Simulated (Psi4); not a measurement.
**C2H4I2 (1,2-diiodoethane): M06-2X/def2-SVP (core potential)**

Aim: the energy change on altering one bond length of C2H4I2 (1,2-diiodoethane) at M06-2X/def2-SVP (core potential), from 2 runs. The job is set up through a Python script.

Program for the calculation: Psi4 1.11.

## 1. The molecule

C2H4I2: 8 atoms, total charge 0, spin state singlet. SMILES: `ICCI`. The coordinates come from a PBE0-D4/def2-TZVP relaxation. This is one conformer, not always the lowest.

Bond lengths: I1–C2 2.154 Å, C2–C3 1.495 Å, C3–I4 2.154 Å, C2–H5 1.087 Å, C2–H6 1.087 Å, C3–H7 1.087 Å, C3–H8 1.087 Å. Some angles: I1–C2–C3 109.3°, C2–C3–I4 109.3°, I1–C2–H5 105.6°, I1–C2–H6 105.6°, C3–C2–H5 112.9°, C3–C2–H6 112.9°, C2–C3–H7 112.9°, C2–C3–H8 112.9°, I4–C3–H7 105.6°, I4–C3–H8 105.6°.

## 2. Energy and gradient at M06-2X/def2-SVP (core potential)

The input, c2h4i2.xyz:

```xyz
8
C2H4I2
I     -1.435820     1.715660    -1.122080
C      0.245030     0.554940    -0.437170
C     -0.245030    -0.554990     0.437100
I      1.435860    -1.715340     1.122510
H      0.739580     0.197190    -1.336260
H      0.888660     1.254410     0.089510
H     -0.739830    -0.197230     1.336040
H     -0.888440    -1.254620    -0.089660
```

The input, calc.py:

```python
import psi4

psi4.set_memory(2200000000)
psi4.set_num_threads(1)
psi4.core.set_output_file('c2h4i2.out', False)

with open('c2h4i2.xyz') as f:
    atoms = ''.join(f.readlines()[2:])
m = psi4.geometry('0 1\n' + atoms + 'symmetry c1\nno_reorient\nno_com')

psi4.set_options({
    'reference': 'rks',
    'puream': True,
    'e_convergence': 1e-09,
    'd_convergence': 1e-08,
    'scf_type': 'pk',
    'dft_radial_points': 99,
    'dft_spherical_points': 590,
})

energy_value, wavefunction = psi4.gradient('m06-2x/def2-SVP', return_wfn=True)
psi4.oeprop(wavefunction, 'MULLIKEN_CHARGES', 'QUADRUPOLE', 'DIPOLE', title='M06-2X')
print('gradient / Eh bohr^-1')
print(energy_value.np.round(6))
print(f'energy = {wavefunction.energy():.10f} Eh')
```

On the command line:

```sh
$ python calc.py
```

c2h4i2.out, shortened:

```text
[...]
  Running in c1 symmetry.
[...]
  Nuclear repulsion =  260.779775063449677
[...]
  Multiplicity = 1
[...]
  Nalpha       = 33
  Nbeta        = 33
[...]
    Number of basis functions: 100
[...]
   @RKS iter   1:  -673.52374524065578   -5.81090e+00   6.42108e-03 DIIS/ADIIS
[...]
   @RKS iter  11:  -673.76291951543658   -2.72848e-12   3.51393e-09 DIIS
[...]
    Orbital Energies [Eh]
    ---------------------
    Doubly Occupied:
       1A    -10.622614     2A    -10.622332     3A     -7.102860
       4A     -7.102858     5A     -5.098960     6A     -5.098958
       7A     -5.085371     8A     -5.085370     9A     -5.085002
      10A     -5.085002    11A     -2.067277    12A     -2.067272
      13A     -2.062554    14A     -2.062553    15A     -2.062223
      16A     -2.062217    17A     -2.051035    18A     -2.051034
      19A     -2.051034    20A     -2.051033    21A     -0.917775
      22A     -0.813452    23A     -0.746962    24A     -0.698538
      25A     -0.574891    26A     -0.505831    27A     -0.472747
      28A     -0.469343    29A     -0.380667    30A     -0.321063
      31A     -0.320681    32A     -0.317353    33A     -0.314858
[...]
  @RKS Final Energy:  -673.76291951543658
   => Energetics <=
    Nuclear Repulsion Energy =            260.7797750634496765
    One-Electron Energy =               -1660.1008619940355402
    Two-Electron Energy =                 752.9251483085456584
    DFT Exchange-Correlation Energy =     -27.3669808933964056
    Empirical Dispersion Energy =           0.0000000000000000
    VV10 Nonlocal Energy =                  0.0000000000000000
    Total Energy =                       -673.7629195154365789
[...]
  -Total Gradient:
     Atom            X                  Y                   Z
    ------   -----------------  -----------------  -----------------
       1        0.003294376736    -0.002870848431     0.001786547238
       2        0.003565318861    -0.001349514921     0.000632994892
       3       -0.003561665903     0.001352881529    -0.000625844708
       4       -0.003295876727     0.002873474895    -0.001785197909
       5       -0.002807538510     0.002111161108     0.004178971522
       6       -0.003538895199    -0.003073545308    -0.002808756871
       7        0.002808764697    -0.002111596479    -0.004183497499
       8        0.003535501762     0.003067871307     0.002804630359
[...]
 Multipole Moments:
 ------------------------------------------------------------------------------------
     Multipole            Electronic (a.u.)      Nuclear  (a.u.)        Total (a.u.)
 ------------------------------------------------------------------------------------
 L = 1.  Multiply by 2.5417464519 to convert [e a0] to [Debye]
 Dipole X            :         -0.0018381            0.0018330           -0.0000051
 Dipole Y            :         -0.0141794            0.0140785           -0.0001009
 Dipole Z            :         -0.0189483            0.0188217           -0.0001266
 Magnitude           :                                                    0.0001620
 L = 2.  Multiply by 1.3450342976 to convert [e a0^2] to [Debye ang]
 Quadrupole XX       :       -429.9166535          380.2315237          -49.6851299
 Quadrupole XY       :        426.0345973         -424.9789478            1.0556494
[...]
  Mulliken Charges: (a.u.)
   Center  Symbol    Alpha    Beta     Spin     Total
       1     I    12.51400 12.51400  0.00000 -0.02800
       2     C     3.10811  3.10811  0.00000 -0.21622
       3     C     3.10811  3.10811  0.00000 -0.21622
       4     I    12.51400 12.51400  0.00000 -0.02800
       5     H     0.43895  0.43895  0.00000  0.12211
       6     H     0.43895  0.43895  0.00000  0.12211
       7     H     0.43895  0.43895  0.00000  0.12211
       8     H     0.43895  0.43895  0.00000  0.12211
   Total alpha = 33.00000, Total beta = 33.00000, Total charge =  0.00000
```

The script printed:

```text
gradient / Eh bohr^-1
[[ 0.003294 -0.002871  0.001787]
 [ 0.003565 -0.00135   0.000633]
 [-0.003562  0.001353 -0.000626]
 [-0.003296  0.002873 -0.001785]
 [-0.002808  0.002111  0.004179]
 [-0.003539 -0.003074 -0.002809]
 [ 0.002809 -0.002112 -0.004183]
 [ 0.003536  0.003068  0.002805]]
energy = -673.7629195154 Eh
```

Wall time 56 s (1 thread of Intel Xeon Platinum 8375C at 2.90GHz (Ice Lake), shared host); peak memory 1.1 GiB.

## 3. The distorted shape: a single-point energy at M06-2X/def2-SVP (core potential)

The input, c2h4i2.xyz:

```xyz
8
C2H4I2
I     -1.043758     2.603635    -1.821520
C      0.637092     1.442915    -1.136610
C     -0.245030    -0.554990     0.437100
I      1.435860    -1.715340     1.122510
H      1.131642     1.085165    -2.035700
H      1.280722     2.142385    -0.609930
H     -0.739830    -0.197230     1.336040
H     -0.888440    -1.254620    -0.089660
```

The input, run.py:

```python
import psi4

psi4.set_memory('2200 MB')
psi4.set_num_threads(1)
psi4.set_output_file('c2h4i2.out', False)

with open('c2h4i2.xyz') as f:
    atoms = ''.join(f.readlines()[2:])
m = psi4.geometry('0 1\n' + atoms + 'symmetry c1')

options = {'reference': 'rks', 'puream': True, 'e_convergence': 1e-09, 'd_convergence': 1e-08, 'scf_type': 'pk', 'dft_radial_points': 99, 'dft_spherical_points': 590}
psi4.set_options(options)

e, wfn = psi4.energy("m06-2x/def2-SVP", return_wfn=True)
print('E =', round(e, 9))
for k, v in sorted(psi4.core.scalar_variables().items()):
    print(f'{k:45s} {v:18.10f}')
```

On the command line:

```sh
$ python run.py
```

c2h4i2.out, shortened:

```text
[...]
    !!!  WARNING: ECP capability is in beta. Please check occupations closely.  !!!
[...]
  Running in c1 symmetry.
[...]
  Nuclear repulsion =  227.077701874129303
[...]
  Multiplicity = 1
[...]
  Nalpha       = 33
  Nbeta        = 33
[...]
    Number of basis functions: 100
[...]
   @RKS iter   1:  -673.36291843568085   -6.44460e+00   6.21417e-03 DIIS/ADIIS
[...]
   @RKS iter  12:  -673.59649743113539   -3.63798e-12   3.60041e-09 DIIS
[...]
    Orbital Energies [Eh]
    ---------------------
    Doubly Occupied:
       1A    -10.648262     2A    -10.648246     3A     -7.104997
       4A     -7.104996     5A     -5.100781     6A     -5.100780
       7A     -5.088081     8A     -5.088080     9A     -5.086799
      10A     -5.086797    11A     -2.069049    12A     -2.069045
      13A     -2.064766    14A     -2.064764    15A     -2.063733
      16A     -2.063732    17A     -2.053270    18A     -2.053269
      19A     -2.053245    20A     -2.053244    21A     -0.838009
      22A     -0.830014    23A     -0.717046    24A     -0.710982
      25A     -0.517363    26A     -0.508649    27A     -0.425164
      28A     -0.421472    29A     -0.371802    30A     -0.333343
      31A     -0.316890    32A     -0.315711    33A     -0.274440
[...]
  @RKS Final Energy:  -673.59649743113539
   => Energetics <=
    Nuclear Repulsion Energy =            227.0777018741293034
    One-Electron Energy =               -1592.8227124373931929
    Two-Electron Energy =                 719.4139943155140600
    DFT Exchange-Correlation Energy =     -27.2654811833856279
    Empirical Dispersion Energy =           0.0000000000000000
    VV10 Nonlocal Energy =                  0.0000000000000000
    Total Energy =                       -673.5964974311353899
[...]
 Multipole Moments:
 ------------------------------------------------------------------------------------
     Multipole            Electronic (a.u.)      Nuclear  (a.u.)        Total (a.u.)
 ------------------------------------------------------------------------------------
 L = 1.  Multiply by 2.5417464519 to convert [e a0] to [Debye]
 Dipole X            :          0.0003991           -0.0003999           -0.0000009
 Dipole Y            :          0.0034226           -0.0035153           -0.0000927
 Dipole Z            :          0.0047035           -0.0047898           -0.0000863
 Magnitude           :                                                    0.0001266
[...]
```

Standard output:

```text
E = -673.596497431
CURRENT ENERGY                                   -673.5964974311
CURRENT REFERENCE ENERGY                         -673.5964974311
DD SOLVATION ENERGY                                 0.0000000000
DFT FUNCTIONAL TOTAL ENERGY                      -673.5964974311
DFT TOTAL ENERGY                                 -673.5964974311
DFT VV10 ENERGY                                     0.0000000000
DFT XC ENERGY                                     -27.2654811834
GRID ELECTRONS ALPHA                               33.0000001324
GRID ELECTRONS BETA                                33.0000001324
GRID ELECTRONS TOTAL                               66.0000002648
NUCLEAR REPULSION ENERGY                          227.0777018741
ONE-ELECTRON ENERGY                             -1592.8227124374
PCM POLARIZATION ENERGY                             0.0000000000
PE ENERGY                                           0.0000000000
SCF ITERATION ENERGY                             -673.5964974311
SCF ITERATIONS                                     12.0000000000
SCF TOTAL ENERGY                                 -673.5964974311
TWO-ELECTRON ENERGY                               719.4139943155
XC GRID RADIAL POINTS                              99.0000000000
XC GRID SPHERICAL POINTS                          590.0000000000
XC GRID TOTAL POINTS                           434090.0000000000
```

It took 40 s on 1 thread of Intel Xeon Platinum 8375C at 2.90GHz (Ice Lake), shared host; peak memory 1.2 GiB.

## 4. Summary of results

At M06-2X/def2-SVP (core potential):

```
                                                         quantity          value
                                        first shape: total energy  -673.76292 Eh
                                       first shape: dipole moment         0.00 D
                                         first shape: HOMO energy       -8.57 eV
                                         first shape: LUMO energy       -0.54 eV
                                       first shape: HOMO–LUMO gap        8.02 eV
                            first shape: largest force on an atom     0.281 eV/Å
                                    distorted shape: total energy  -673.59650 Eh
                                   distorted shape: dipole moment         0.00 D
                                     distorted shape: HOMO energy       -7.47 eV
                                     distorted shape: LUMO energy       -2.48 eV
                                   distorted shape: HOMO–LUMO gap        4.98 eV
energy change with the C2–C3 bond stretched from 1.495 to 2.692 Å       4.529 eV
```

**Reading.** With the C2–C3 bond stretched from 1.495 to 2.692 Å the energy rises by 4.53 eV (437 kJ/mol). The first shape isn't relaxed at this level, so the change isn't measured from a minimum. A restricted reference can't describe the breaking bond well at this length. The largest force (first shape) is 0.28 eV/Å: the shape isn't a stationary point for this species at this level.
